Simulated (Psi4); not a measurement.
# AgF (SMILES [F][Ag]): M06-2X/def2-TZVPD (core potential, sweep point 5)

Aim: the vertical ionisation energy of AgF at M06-2X/def2-TZVPD (core potential, sweep point 5), from 2 runs. 

The calculation is run with Psi4 1.11.

4 further runs of the same task are left out: 4 set aside as unsound or not needed.

## (1) Starting point

AgF: 2 atoms, total charge 0, spin state singlet. SMILES: `[F][Ag]`. Geometry: relaxed at PBE0-D4/def2-TZVP.

Bond lengths: F1–Ag2 1.986 Å.

## (2) The energy at M06-2X/def2-TZVPD (core potential, sweep point 5)

Contents of agf.dat:

```
memory 1600 mb

molecule system {
  0 1
  F      1.62516447    -0.63173544     0.80426744
  Ag    -1.56941755     0.51797393    -0.79651956
  units bohr
  symmetry c1
}

set {
  basis                def2-TZVPD
  puream               true
  scf_type             pk
  dft_radial_points    75
  dft_spherical_points 302
}

energy_value = energy("m06-2x")
print_variables()
```

Launch:

```
$ psi4 agf.dat agf.out -n 1
```

agf.out (excerpt; [...] marks lines left out):

```text
[...]
    !!!  WARNING: ECP capability is in beta. Please check occupations closely.  !!!
[...]
  Running in c1 symmetry.
[...]
  Nuclear repulsion =   45.555955623270691
[...]
  Multiplicity = 1
[...]
  Nalpha       = 14
  Nbeta        = 14
[...]
    Number of basis functions: 80
[...]
   @RKS iter   1:  -246.61319205216424   -4.85434e-01   7.47968e-03 DIIS/ADIIS
[...]
   @RKS iter  10:  -246.75568854411731   -1.44131e-08   3.04607e-07 DIIS
[...]
    Orbital Energies [Eh]
    ---------------------
    Doubly Occupied:
       1A    -25.103854     2A     -3.943235     3A     -2.511424
       4A     -2.511424     5A     -2.509749     6A     -1.156812
       7A     -0.481843     8A     -0.462841     9A     -0.462841
      10A     -0.450952    11A     -0.450952    12A     -0.367535
      13A     -0.367535    14A     -0.355328
[...]
  @RKS Final Energy:  -246.75568854411731
   => Energetics <=
    Nuclear Repulsion Energy =             45.5559556232706910
    One-Electron Energy =                -492.5719201941197980
    Two-Electron Energy =                 212.1931739909413466
    DFT Exchange-Correlation Energy =     -11.9328979642095234
    Empirical Dispersion Energy =           0.0000000000000000
    VV10 Nonlocal Energy =                  0.0000000000000000
    Total Energy =                       -246.7556885441173051
[...]
 Multipole Moments:
 ------------------------------------------------------------------------------------
     Multipole            Electronic (a.u.)      Nuclear  (a.u.)        Total (a.u.)
 ------------------------------------------------------------------------------------
 L = 1.  Multiply by 2.5417464519 to convert [e a0] to [Debye]
 Dipole X            :         -0.0000000           -0.0000000           -0.0000000
 Dipole Y            :          0.0000000            0.0000000            0.0000000
 Dipole Z            :        -20.4155851           17.9231738           -2.4924113
 Magnitude           :                                                    2.4924113
[...]
```

Wall time 3 s (1 thread of AMD EPYC 9R45 (Zen 5), shared host); peak memory 0.5 GiB.

## (3) The doublet cation, same level

Contents of agf.in:

```
memory 1.6 GB

molecule molecule1 {
  1 2
  F      1.62516447    -0.63173544     0.80426744
  Ag    -1.56941755     0.51797393    -0.79651956
  units bohr
  symmetry c1
}

set {
  basis                def2-TZVPD
  reference            uks
  puream               true
  scf_type             pk
  dft_radial_points    75
  dft_spherical_points 302
  maxiter              150
}

e_tot = energy("m06-2x")
print_variables()
```

Launch:

```
$ psi4 agf.in agf.out -n 1
```

agf.out (excerpt; [...] marks lines left out):

```text
[...]
    !!!  WARNING: ECP capability is in beta. Please check occupations closely.  !!!
[...]
  Running in c1 symmetry.
[...]
  Nuclear repulsion =   45.555955623270691
[...]
  Multiplicity = 2
[...]
  Nalpha       = 14
  Nbeta        = 13
[...]
    Number of basis functions: 80
[...]
   @UKS iter   1:  -246.13382123881757   -6.06331e-03   8.65875e-03 ADIIS/DIIS
[...]
   @UKS iter  11:  -246.35667652517245   -3.89301e-08   6.25414e-07 DIIS
[...]
   @S^2 Observed:                7.618096070E-01
[...]
    Orbital Energies [Eh]
    ---------------------
    Alpha Occupied:
       1A    -25.535518     2A     -4.267201     3A     -2.845981
       4A     -2.829940     5A     -2.829940     6A     -1.583349
       7A     -0.891099     8A     -0.809973     9A     -0.809972
      10A     -0.762184    11A     -0.762184    12A     -0.740983
      13A     -0.740983    14A     -0.732907
    Alpha Virtual:
      15A     -0.324358    16A     -0.184597    17A     -0.184597
      18A     -0.144416    19A     -0.081043    20A     -0.025733
      21A     -0.023970    22A     -0.023970    23A      0.008349
      24A      0.008349    25A      0.047288    26A      0.146136
[...]
  @UKS Final Energy:  -246.35667652517245
   => Energetics <=
    Nuclear Repulsion Energy =             45.5559556232706910
    One-Electron Energy =                -483.0297340278070237
    Two-Electron Energy =                 202.8653529717972788
    DFT Exchange-Correlation Energy =     -11.7482510924333816
    Empirical Dispersion Energy =           0.0000000000000000
    VV10 Nonlocal Energy =                  0.0000000000000000
    Total Energy =                       -246.3566765251724462
[...]
 Multipole Moments:
 ------------------------------------------------------------------------------------
     Multipole            Electronic (a.u.)      Nuclear  (a.u.)        Total (a.u.)
 ------------------------------------------------------------------------------------
 L = 1.  Multiply by 2.5417464519 to convert [e a0] to [Debye]
 Dipole X            :          0.0000004           -0.0000000            0.0000004
 Dipole Y            :         -0.0000001            0.0000000           -0.0000001
 Dipole Z            :        -18.9501656           17.9231738           -1.0269918
 Magnitude           :                                                    1.0269918
[...]
```

It took 4.8 s on 1 thread of AMD EPYC 9R45 (Zen 5), shared host; peak memory 0.5 GiB.

## (4) What came out

Level: M06-2X/def2-TZVPD (core potential, sweep point 5).

| quantity | value |
| --- | --- |
| singlet AgF: total energy | -246.75569 Eh |
| singlet AgF: dipole moment | 6.34 D |
| singlet AgF: HOMO energy | -9.67 eV |
| singlet AgF: LUMO energy | -2.55 eV |
| singlet AgF: HOMO–LUMO gap | 7.12 eV |
| doublet cation: total energy | -246.35668 Eh |
| doublet cation: HOMO energy (highest over α and β) | -19.65 eV |
| doublet cation: LUMO energy (lowest over α and β) | -12.22 eV |
| doublet cation: ⟨S²⟩ | 0.762 |
| vertical ionisation energy (to the doublet cation) | 10.858 eV |

In words: Removing an electron at fixed nuclei costs 10.86 eV (250 kcal/mol). The negative HOMO energy of the first species, 9.67 eV, lies 1.19 eV below that difference.
